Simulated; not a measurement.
# AgB: one candidate structure

Aim: relax AgB from this start, FeO type (R-3m, No. 166), and see where it ends.

Method: DFT PBE, scalar-relativistic, plane waves, PAW.

## Step 1: The starting structure

Symmetry: R-3m, No. 166, trigonal system. Conventional cell: a = 3.387 Å, b = 3.387 Å, c = 8.421 Å, α = 90.00°, β = 90.00°, γ = 120.00°. Ag (site symmetry -3m) has 6 B at 2.41 Å as nearest neighbours. B (site symmetry -3m) has 6 Ag at 2.41 Å as nearest neighbours.

As a file:

```xyz
2
Lattice="1.6933 0.9776 2.8069 -1.6933 0.9776 2.8069 0.0000 -1.9552 2.8069" Properties=species:S:1:pos:R:3 pbc="T T T"
Ag    0.0000    0.0000    0.0000
B     0.0000    0.0000    4.2103
```

This is candidate A: FeO type (R-3m, No. 166).

## Step 2: Probe: one point at the start (candidate A)

File input.yaml:

```yaml
crystal:
  lattice:
    - [1.6932923071, 0.9776227693, 2.8068958385]
    - [-1.6932923071, 0.9776227693, 2.8068958385]
    - [0.0, -1.9552455387, 2.8068958385]
  atoms:
    - { symbol: Ag, position: [0.0, 0.0, 0.0] }
    - { symbol: B, position: [0.5, 0.5, 0.5] }
basis:
  ecutwfc: 420
kpoints:
  mp_grid: { grid: [6, 6, 6] }
hamiltonian:
  xc: pbe
scf:
  occupations: { method: gaussian, width: 0.1 }
  lower_state_search: "off"
output:
  forces: true
  stress: true
  eigenvalues: true
```

Run with:

```bash
> dft run input.yaml --threads 1 --pin off --max-ram 2560MiB --backend cpu --events-out ev --progress --plain --runs-dir out
```

The log of the run, shortened:

```text
[...]
SCF converged after 6 iterations
Free energy (F): -7743.668429 eV
[...]
E sigma→0 (E₀):  -7743.665674 eV
Entropy (-TS):   -0.005509 eV (-2.755 meV/atom)
Fermi energy:    13.034413 eV
[...]
--- Forces (eV/Å), atoms counted from 1 ---
  atom   1  Ag     0.00000000     0.00000000    -0.00000000
  atom   2  B     -0.00000000     0.00000000     0.00000000
[...]
--- Stress (GPa, compression-positive) ---
       -5.940871      -0.000000       0.000000
       -0.000000      -5.940871      -0.000000
        0.000000      -0.000000      -3.592847
  P = ⅓ Tr σ = -5.1582 GPa (-51.582 kbar)
--- Band table (eV; the first three rows and the last of 32) ---
  k-point 0: bands = ["-79.7736", "-43.2096", "-43.2096", "-43.2077", "2.6916", "7.7609", "7.8045", "7.8045", "7.9640", "7.9640", "15.2377", "15.3897", "15.3897", "22.3009", "25.4327"]
[...]
```

Wall time 0.53 s (1 thread of Intel Xeon 6975P-C (Granite Rapids), shared host); peak memory 0.33 GiB.

The probe gives pressure -5.2 GPa, largest force 0.00 eV/Å, gap on this mesh none (metal). With stress or forces this large, a rough relaxation on a coarse mesh goes ahead of the careful one.

## Step 3: Coarse relaxation (candidate A)

Changes to input.yaml since step 2:

```diff
@@ -21 +21,6 @@
   eigenvalues: true
+relax:
+  adjacent_minimum: "off"
+  f_tol: 0.04
+  max_steps: 70
+  cell: { stress_tol: 0.4 }
```

Run with:

```bash
> dft run input.yaml --threads 1 --pin off --max-ram 2560MiB --backend cpu --events-out ev --progress --plain --runs-dir out
```

The log of the run:

```text
Warning: RAYON_NUM_THREADS=1 ignored (pool sized by the plan → 1); use --threads N
Engine: dft, x86_64-unknown-linux-gnu
Pseudopotentials: kind: paw
Pseudopotential: Ag, paw, valence charge 19, recommended cutoff 420 eV (normal), Ag.paw
Pseudopotential: B, paw, valence charge 3, recommended cutoff 420 eV (normal), B.paw
Functional definition: PBE
  parameter kappa = 0.804
  parameter beta = 0.06672455060314922
  exchange = pbe_x(kappa = kappa, mu = beta*pi^2/3)
  correlation = pbe_c(beta = beta)
Crystal: 2 atoms, lattice volume = 27.879 Å³
Basis set: ecut = 420 eV, 537 PW (Γ), exchange–correlation on 48×48×48 points (8 copies of the dense FFT grid, shifted against one another)
Bands: 15, of which v1, the nominal top of the filled ones, is band 11 counted from 1 (10 counted from 0)
Symmetry: 12 space group operations
Space group: R-3m (ITA 166), of the structure as read, at distance tolerance 3.0e-5 Å
k-points: 32 of 216
Non-local potential: Ag, projectors of the file, l = 0: 3, l = 1: 2, l = 2: 2, l = 3: 1
Non-local potential: B, projectors of the file, l = 0: 2, l = 1: 2, l = 2: 1
PAW form: soft (Blöchl's): semilocal exchange-correlation on the pseudo side does not see the compensation charge
PAW one-centre angular grid: Ag, 590 points (default); XC on 64 Gauss nodes
PAW one-centre angular grid: B, 110 points (default); XC on 64 Gauss nodes
Initial density: superposition of atomic densities (neutral atoms: chi_scale 0, normalization atom), corrected by the library's trained network
Initial wavefunctions: pseudopotential atomic-orbital guess
Functional: x = pbe(κ = 0.804, μ = 0.2195149727645171), c = pbe(β = 0.06672455060314922)
SCF iter   1: F=—  HF=-7743.668566 eV  |F-HF|=—  |Δ(HF+E_count)|=         —  Δρ=4.64e-3  dr2=3.96e-3  ethr=1.77e-3  ⟨swp⟩=4.0  Hψ=2119  notcnv=0
preconditioner: auto → Kerker (q_TF=auto, 2.623 Å⁻¹)  [metal: Δε(μ)=0.064 eV  Ē_g=10.529 eV  σ=0.100 eV  W_gap=0.33  n_scr=14 (ndim 8)  ℏωp=26.3 eV  f_vac=0.000  D(μ)=1.11/eV (n_scr^D=14)]
SCF iter   2: F=—  HF=-7743.668310 eV  |F-HF|=—  |Δ(HF+E_count)|=   2.56e-4  Δρ=1.88e-3  dr2=3.33e-4  ethr=1.80e-5  ⟨swp⟩=2.7  Hψ=968  notcnv=0
SCF iter   3: F=—  HF=-7743.668386 eV  |F-HF|=—  |Δ(HF+E_count)|=   7.61e-5  Δρ=9.82e-4  dr2=1.14e-4  ethr=1.51e-6  ⟨swp⟩=1.0  Hψ=473  notcnv=0
SCF iter   4: F=—  HF=-7743.668430 eV  |F-HF|=—  |Δ(HF+E_count)|=   4.31e-5  Δρ=1.32e-4  dr2=4.53e-6  ethr=5.17e-7  ⟨swp⟩=2.0  Hψ=620  notcnv=0
SCF iter   5: F=—  HF=-7743.668429 eV  |F-HF|=—  |Δ(HF+E_count)|=   8.36e-7  Δρ=3.83e-5  dr2=3.59e-7  ethr=2.06e-8  ⟨swp⟩=2.3  Hψ=670  notcnv=0
SCF iter   6: F=-7743.668429 eV  HF=-7743.668429 eV  |F-HF|=7.27e-9  |Δ(HF+E_count)|=   3.92e-8  Δρ=9.15e-6  dr2=1.79e-8  ethr=4.55e-10  ⟨swp⟩=5.4  Hψ=2025  notcnv=0
SCF 1 converged in 6 iterations: F = -7743.668429 eV  dr2 = 1.79e-8
relax step   1: F+E_penalty+E_count = -7743.66842877 eV  Δ(F+E_penalty+E_count) = +0.000e0 eV  max|allowed force component| = 2.104e-30 eV/Å  Δτ_max = 0.0000 Å  P = -5.158 GPa  Ω = 27.879 Å³  (6 SCF iters, dr2 threshold 1.00e-7 eV, accepted)
Crystal: 2 atoms, lattice volume = 26.340 Å³
Basis set: ecut = 420 eV, 531 PW (Γ), exchange–correlation on 48×48×48 points (8 copies of the dense FFT grid, shifted against one another)
Initial density: handed on by an earlier stage of this run
Initial wavefunctions: those handed on with the density
iter 1 solved again at ethr=2.70e-4 eV; its pass at ethr=3.10e-3 eV (dr2=5.94e-2 eV) is discarded
SCF iter   1: F=—  HF=-7743.719920 eV  |F-HF|=—  |Δ(HF+E_count)|=         —  Δρ=1.28e-2  dr2=5.92e-2  ethr=2.70e-4  ⟨swp⟩=1.0  Hψ=2844  notcnv=0
preconditioner: auto → none  [insulator: Δε(μ)=0.137 eV  Ē_g=10.831 eV  σ=0.100 eV  W_gap=0.53  n_scr=8 (ndim 8)  ℏωp=27.1 eV  f_vac=0.000  D(μ)=1.09/eV (n_scr^D=14)  ε∞_Penn≈7.2]
SCF iter   2: F=—  HF=-7743.706945 eV  |F-HF|=—  |Δ(HF+E_count)|=   1.30e-2  Δρ=3.75e-3  dr2=5.28e-3  ethr=2.69e-4  ⟨swp⟩=2.8  Hψ=700  notcnv=0
SCF iter   3: F=—  HF=-7743.705341 eV  |F-HF|=—  |Δ(HF+E_count)|=   1.60e-3  Δρ=9.66e-4  dr2=3.56e-4  ethr=2.40e-5  ⟨swp⟩=1.8  Hψ=629  notcnv=0
SCF iter   4: F=—  HF=-7743.705258 eV  |F-HF|=—  |Δ(HF+E_count)|=   8.26e-5  Δρ=1.45e-4  dr2=1.77e-6  ethr=1.62e-6  ⟨swp⟩=2.5  Hψ=669  notcnv=0
SCF iter   5: F=—  HF=-7743.705239 eV  |F-HF|=—  |Δ(HF+E_count)|=   1.96e-5  Δρ=1.09e-5  dr2=1.43e-8  ethr=8.06e-9  ⟨swp⟩=2.4  Hψ=785  notcnv=0
SCF iter   6: F=-7743.705239 eV  HF=-7743.705239 eV  |F-HF|=1.51e-10  |Δ(HF+E_count)|=   3.57e-9  Δρ=1.37e-6  dr2=1.98e-10  ethr=6.49e-11  ⟨swp⟩=2.3  Hψ=1463  notcnv=0
SCF 2 converged in 6 iterations: F = -7743.705239 eV  dr2 = 1.98e-10
relax step   2: F+E_penalty+E_count = -7743.70523863 eV  Δ(F+E_penalty+E_count) = -3.681e-2 eV  max|allowed force component| = 1.315e-30 eV/Å  Δτ_max = 0.0000 Å  P = +0.238 GPa  Ω = 26.340 Å³  energy of the carried Pulay correction = +1.011e-3 eV  (6 SCF iters, dr2 threshold 2.00e-7 eV, accepted)
Crystal: 2 atoms, lattice volume = 25.973 Å³
Basis set: ecut = 420 eV, 519 PW (Γ), exchange–correlation on 48×48×48 points (8 copies of the dense FFT grid, shifted against one another)
iter 1 solved again at ethr=1.44e-5 eV; its pass at ethr=3.10e-3 eV (dr2=3.16e-3 eV) is discarded
SCF iter   1: F=—  HF=-7743.713169 eV  |F-HF|=—  |Δ(HF+E_count)|=         —  Δρ=3.89e-3  dr2=3.10e-3  ethr=1.44e-5  ⟨swp⟩=1.0  Hψ=3112  notcnv=0
preconditioner: auto → none  [insulator: Δε(μ)=0.235 eV  Ē_g=11.031 eV  σ=0.100 eV  W_gap=0.56  n_scr=8 (ndim 8)  ℏωp=27.3 eV  f_vac=0.000  D(μ)=0.93/eV (n_scr^D=8)  ε∞_Penn≈7.1]
SCF iter   2: F=—  HF=-7743.712805 eV  |F-HF|=—  |Δ(HF+E_count)|=   3.65e-4  Δρ=1.67e-3  dr2=4.03e-4  ethr=1.41e-5  ⟨swp⟩=1.1  Hψ=495  notcnv=0
SCF iter   3: F=—  HF=-7743.712794 eV  |F-HF|=—  |Δ(HF+E_count)|=   1.10e-5  Δρ=3.83e-4  dr2=2.61e-5  ethr=1.83e-6  ⟨swp⟩=1.8  Hψ=589  notcnv=0
SCF iter   4: F=—  HF=-7743.712781 eV  |F-HF|=—  |Δ(HF+E_count)|=   1.22e-5  Δρ=5.43e-5  dr2=3.28e-7  ethr=1.19e-7  ⟨swp⟩=2.3  Hψ=727  notcnv=0
iter 5 did not close the SCF: its close was put off for the readings that it lacked (scf_convergence_deferred on its scf_iter line)
SCF iter   5: F=-7743.712781 eV  HF=-7743.712781 eV  |F-HF|=8.48e-10  |Δ(HF+E_count)|=   6.57e-8  Δρ=4.72e-6  dr2=1.99e-9  ethr=1.49e-9  ⟨swp⟩=2.6  Hψ=730  notcnv=0
SCF iter   6: F=-7743.712781 eV  HF=-7743.712781 eV  |F-HF|=7.28e-12  |Δ(HF+E_count)|=   1.21e-9  Δρ=4.25e-7  dr2=1.98e-11  ethr=9.02e-12  ⟨swp⟩=1.1  Hψ=1338  notcnv=0
SCF 3 converged in 6 iterations: F = -7743.712781 eV  dr2 = 1.98e-11
relax step   3: F+E_penalty+E_count = -7743.71278135 eV  Δ(F+E_penalty+E_count) = -7.543e-3 eV  max|allowed force component| = 5.259e-30 eV/Å  Δτ_max = 0.0000 Å  P = +1.353 GPa  Ω = 25.973 Å³  energy of the carried Pulay correction = +1.245e-3 eV  (6 SCF iters, dr2 threshold 2.00e-7 eV, accepted)
[... from here on, the SCF cycles and remarks between the steps are left out ...]
relax step   4: F+E_penalty+E_count = -7743.73296853 eV  Δ(F+E_penalty+E_count) = -2.019e-2 eV  max|allowed force component| = 3.155e-30 eV/Å  Δτ_max = 0.0000 Å  P = +0.789 GPa  Ω = 25.964 Å³  energy of the carried Pulay correction = +1.228e-3 eV  (6 SCF iters, dr2 threshold 2.00e-7 eV, accepted)
relax step   5: F+E_penalty+E_count = -7743.75285371 eV  Δ(F+E_penalty+E_count) = -1.989e-2 eV  max|allowed force component| = 3.155e-30 eV/Å  Δτ_max = 0.0000 Å  P = +0.917 GPa  Ω = 25.755 Å³  energy of the carried Pulay correction = +1.349e-3 eV  (6 SCF iters, dr2 threshold 2.00e-7 eV, accepted)
relax step   6: F+E_penalty+E_count = -7743.75338760 eV  Δ(F+E_penalty+E_count) = -5.339e-4 eV  max|allowed force component| = 1.052e-30 eV/Å  Δτ_max = 0.0000 Å  P = +0.033 GPa  Ω = 25.915 Å³  energy of the carried Pulay correction = +1.235e-3 eV  (6 SCF iters, dr2 threshold 2.00e-7 eV, accepted)
relax step   7: F+E_penalty+E_count = -7743.75658984 eV  Δ(F+E_penalty+E_count) = -3.202e-3 eV  max|allowed force component| = 1.052e-30 eV/Å  Δτ_max = 0.0000 Å  P = +0.220 GPa  Ω = 25.915 Å³  stress off target by 7.13e-1 GPa  SCF on the basis re-selected at this cell (its energy is not comparable with the rows above)  (6 SCF iters)
relax step   8: F+E_penalty+E_count = -7743.75741768 eV  Δ(F+E_penalty+E_count) = -8.278e-4 eV  max|allowed force component| = 5.259e-31 eV/Å  Δτ_max = 0.0000 Å  P = -0.042 GPa  Ω = 25.916 Å³  energy of the carried Pulay correction = -8.821e-6 eV  (6 SCF iters, dr2 threshold 2.00e-7 eV, accepted)
relax step   9: F+E_penalty+E_count = -7743.76861655 eV  Δ(F+E_penalty+E_count) = -1.120e-2 eV  max|allowed force component| = 5.259e-31 eV/Å  Δτ_max = 0.0000 Å  P = -0.645 GPa  Ω = 25.685 Å³  energy of the carried Pulay correction = +1.033e-4 eV  (6 SCF iters, accepted)
relax step  10: F+E_penalty+E_count = -7743.77619214 eV  Δ(F+E_penalty+E_count) = -7.576e-3 eV  max|allowed force component| = 5.259e-31 eV/Å  Δτ_max = 0.0000 Å  P = +0.564 GPa  Ω = 25.157 Å³  energy of the carried Pulay correction = +4.047e-4 eV  (6 SCF iters, dr2 threshold 2.00e-7 eV, accepted)
relax step  11: F+E_penalty+E_count = -7743.77642987 eV  Δ(F+E_penalty+E_count) = -2.377e-4 eV  max|allowed force component| = 9.861e-32 eV/Å  Δτ_max = 0.0000 Å  P = +0.112 GPa  Ω = 25.221 Å³  energy of the carried Pulay correction = +3.578e-4 eV  (6 SCF iters, dr2 threshold 2.00e-7 eV, accepted)
Basis set: ecut = 420 eV, 509 PW (Γ), exchange–correlation on 54×54×54 points (8 copies of the dense FFT grid, shifted against one another)
iter 1 solved again at ethr=1.61e-8 eV; its pass at ethr=3.10e-3 eV (dr2=3.53e-6 eV) is discarded
SCF iter   1: F=—  HF=-7743.776937 eV  |F-HF|=—  |Δ(HF+E_count)|=         —  Δρ=4.08e-4  dr2=3.16e-6  ethr=1.61e-8  ⟨swp⟩=3.0  Hψ=3478  notcnv=0
preconditioner: auto → none  [metal: Δε(μ)=0.026 eV  Ē_g=11.011 eV  σ=0.100 eV  W_gap=0.15  n_scr=8 (ndim 8)  ℏωp=27.7 eV  f_vac=0.000  D(μ)=1.24/eV (n_scr^D=14)]
SCF iter   2: F=—  HF=-7743.776994 eV  |F-HF|=—  |Δ(HF+E_count)|=   5.69e-5  Δρ=2.00e-4  dr2=7.51e-7  ethr=1.44e-8  ⟨swp⟩=2.1  Hψ=783  notcnv=0
SCF iter   3: F=—  HF=-7743.777016 eV  |F-HF|=—  |Δ(HF+E_count)|=   2.21e-5  Δρ=2.52e-5  dr2=5.51e-8  ethr=3.42e-9  ⟨swp⟩=2.0  Hψ=699  notcnv=0
iter 4 did not close the SCF: its close was put off for the readings that it lacked (scf_convergence_deferred on its scf_iter line)
SCF iter   4: F=-7743.777016 eV  HF=-7743.777016 eV  |F-HF|=6.79e-9  |Δ(HF+E_count)|=   1.45e-7  Δρ=4.81e-6  dr2=9.25e-10  ethr=2.51e-10  ⟨swp⟩=2.7  Hψ=860  notcnv=0
iter 5 did not close the SCF: its close was put off for the readings that it lacked (scf_convergence_deferred on its scf_iter line)
SCF iter   5: F=-7743.777016 eV  HF=-7743.777016 eV  |F-HF|=4.55e-12  |Δ(HF+E_count)|=   6.90e-9  Δρ=2.39e-7  dr2=6.29e-12  ethr=4.20e-12  ⟨swp⟩=2.1  Hψ=732  notcnv=0
SCF iter   6: F=-7743.777016 eV  HF=-7743.777016 eV  |F-HF|=0.00e0  |Δ(HF+E_count)|=  7.28e-12  Δρ=2.68e-8  dr2=8.68e-14  ethr=1.00e-12  ⟨swp⟩=1.6  Hψ=1121  notcnv=0
SCF 12 converged in 6 iterations: F = -7743.777016 eV  dr2 = 8.68e-14
relax step  12: F+E_penalty+E_count = -7743.77701592 eV  Δ(F+E_penalty+E_count) = -5.860e-4 eV  max|allowed force component| = 2.104e-30 eV/Å  Δτ_max = 0.0000 Å  P = +0.162 GPa  Ω = 25.221 Å³  stress off target by 3.58e-1 GPa  SCF on the basis re-selected at this cell (its energy is not comparable with the rows above)  (6 SCF iters)
basis re-selected at this cell: Δ(F+E_penalty+E_count) = -5.860e-4 eV, ΔP = +0.050 GPa vs the last step (what re-selecting the basis moved, of the pressure what is left beyond the Pulay correction that the steps carried, after the strain that the cell walked since its last selection, with what the two solves' SCF thresholds leave and, on support functions, any second-order correction that the steps lacked; it is no measure of the basis error at this ecutwfc). The dense FFT grid was sized anew with the basis: this SCF ran on 27×27×27 points, the steps before it on 25×25×25, so part of this shift can come from that change (see relax.cell in the input reference). This SCF's stress stands 3.58e-1 GPa from its target on what of the cell is left free (relax.cell.stress_tol is 4.00e-1 GPa) and its largest allowed force component is 2.10e-30 eV/Å (relax.f_tol is 4.00e-2 eV/Å): within both
SCF converged after 6 iterations
Free energy (F): -7743.777016 eV
Harris-Foulkes:  -7743.777016 eV  (|F-HF|=0.00e0)
Internal energy: -7743.770834 eV  (E = F + TS)
E sigma→0 (E₀):  -7743.773925 eV
Entropy (-TS):   -0.006182 eV (-3.091 meV/atom)
Fermi energy:    14.905815 eV
--- Per-component energies (eV) ---
  E_band       = -269.013499
  E_kinetic    = 566.507773
  E_local      = -2639.330851  (includes V_loc(G=0)·N_el)
  E_nonlocal   = 91.272783
  E_hartree    = 1196.792049
  E_xc         = -215.256672
  E_vxc        = -270.911121  (∫ρ·V_xc dr)
  E_paw        = -3978.102977  (= ΣΔE_a)
  E_vpaw       = -410.136492  (= ΣTr[D̂ρ^β])
  E_aug_tail   = 0.000317  (compensation charges beyond the density's cutoff)
  E_ewald      = -2765.653257
  E_smearing   = -0.006182  (= −TS)
  E_closure    = -0.000000  (closes the sum)
  Σ components = -7743.777016   (vs F -7743.777016, Δ=0.00e0)
--- Forces (eV/Å), atoms counted from 1 ---
  atom   1  Ag     0.00000000     0.00000000     0.00000000
  atom   2  B      0.00000000     0.00000000    -0.00000000
  max |Σ_I F_I| component: 4.21e-30 eV/Å
--- Stress (GPa, compression-positive) ---
        0.063596      -0.000000       0.000000
       -0.000000       0.063596      -0.000000
        0.000000      -0.000000       0.358403
  P = ⅓ Tr σ = 0.1619 GPa (1.619 kbar)
--- Band table (eV; the first three rows and the last of 32) ---
  k-point 0: bands = ["-78.0408", "-41.5178", "-41.4197", "-41.4197", "3.8284", "8.3515", "9.3953", "9.3953", "10.2533", "10.2533", "13.6805", "19.6727", "19.6727", "20.6597", "28.4289"]
  k-point 1: bands = ["-78.0379", "-41.5142", "-41.4516", "-41.4277", "4.4850", "8.5883", "9.1431", "9.5682", "9.7645", "10.0728", "14.7927", "18.2360", "19.6355", "21.0323", "27.4797"]
  k-point 2: bands = ["-78.0320", "-41.5152", "-41.5069", "-41.4437", "6.2124", "7.9980", "8.9112", "9.6770", "9.6855", "10.6378", "14.8532", "17.4199", "19.6119", "21.3200", "25.3430"]
  k-point 31: bands = ["-78.0406", "-41.5224", "-41.4199", "-41.4199", "6.0894", "7.0440", "9.2524", "9.2524", "10.1324", "10.2907", "10.2907", "20.7237", "20.7237", "25.9063", "27.1233"]
--- Relaxed structure (10 steps of the walk, 10 accepted, 2 SCFs on fresh bases) ---
  F+E_penalty+E_count = -7743.77701592 eV   max|allowed force component| = 2.104e-30 eV/Å   (the final SCF, on the basis selected at the relaxed cell)
  cell:  # Å, volume = 25.2210 Å³
    - [1.4420001855848619, 0.8325391952981197, 3.5013978617053936]
    - [-1.4420001855848619, 0.8325391952981197, 3.5013978617053936]
    - [9.666129452384564e-33, -1.6650783906586109, 3.5013978616905637]
  atoms:
    - { symbol: Ag, position: [-6.269983498575689e-34, 7.784456401676455e-34, 3.8137391573972507e-34] }
    - { symbol: B, position: [0.49999999999999994, 0.49999999999999994, 0.4999999999999999] }
```

Run time: 6.5 s. Hardware: 1 thread of Intel Xeon 6975P-C (Granite Rapids), shared host; peak memory 0.33 GiB.

Step by step:

```csv
step,E - E(step 1) (eV/cell),largest force component (eV/Å),pressure (GPa),volume (Å³)
1,0.0000,0.0000,-5.16,27.88
2,-0.0368,0.0000,0.24,26.34
3,-0.0444,0.0000,1.35,25.97
4,-0.0645,0.0000,0.79,25.96
5,-0.0844,0.0000,0.92,25.76
6,-0.0850,0.0000,0.03,25.92
7,-0.0882,0.0000,0.22,25.92
8,-0.0890,0.0000,-0.04,25.92
9,-0.1002,0.0000,-0.64,25.68
10,-0.1078,0.0000,0.56,25.16
11,-0.1080,0.0000,0.11,25.22
12,-0.1086,0.0000,0.16,25.22
```

Step 1 is the start. Steps 7, 12 each repeat the geometry before them on a plane-wave basis chosen anew, so the energy can jump there without any move.

Lengths and angles in the start's conventional setting:

|  | before | after | change |
| --- | --- | --- | --- |
| a (Å) | 3.387 | 2.884 | -14.8 % |
| b (Å) | 3.387 | 2.884 | -14.8 % |
| c (Å) | 8.421 | 10.504 | +24.7 % |
| volume (Å³/atom) | 13.94 | 12.61 | -9.5 % |
| shortest distance (Å) | 2.407 | 2.416 | +0.4 % |
| space group (0.01 Å) | R-3m | R-3m | same |

The run keeps the 12 symmetry operations of the start, so it could not have lowered the symmetry.

(Continued in part 2 of 2.)
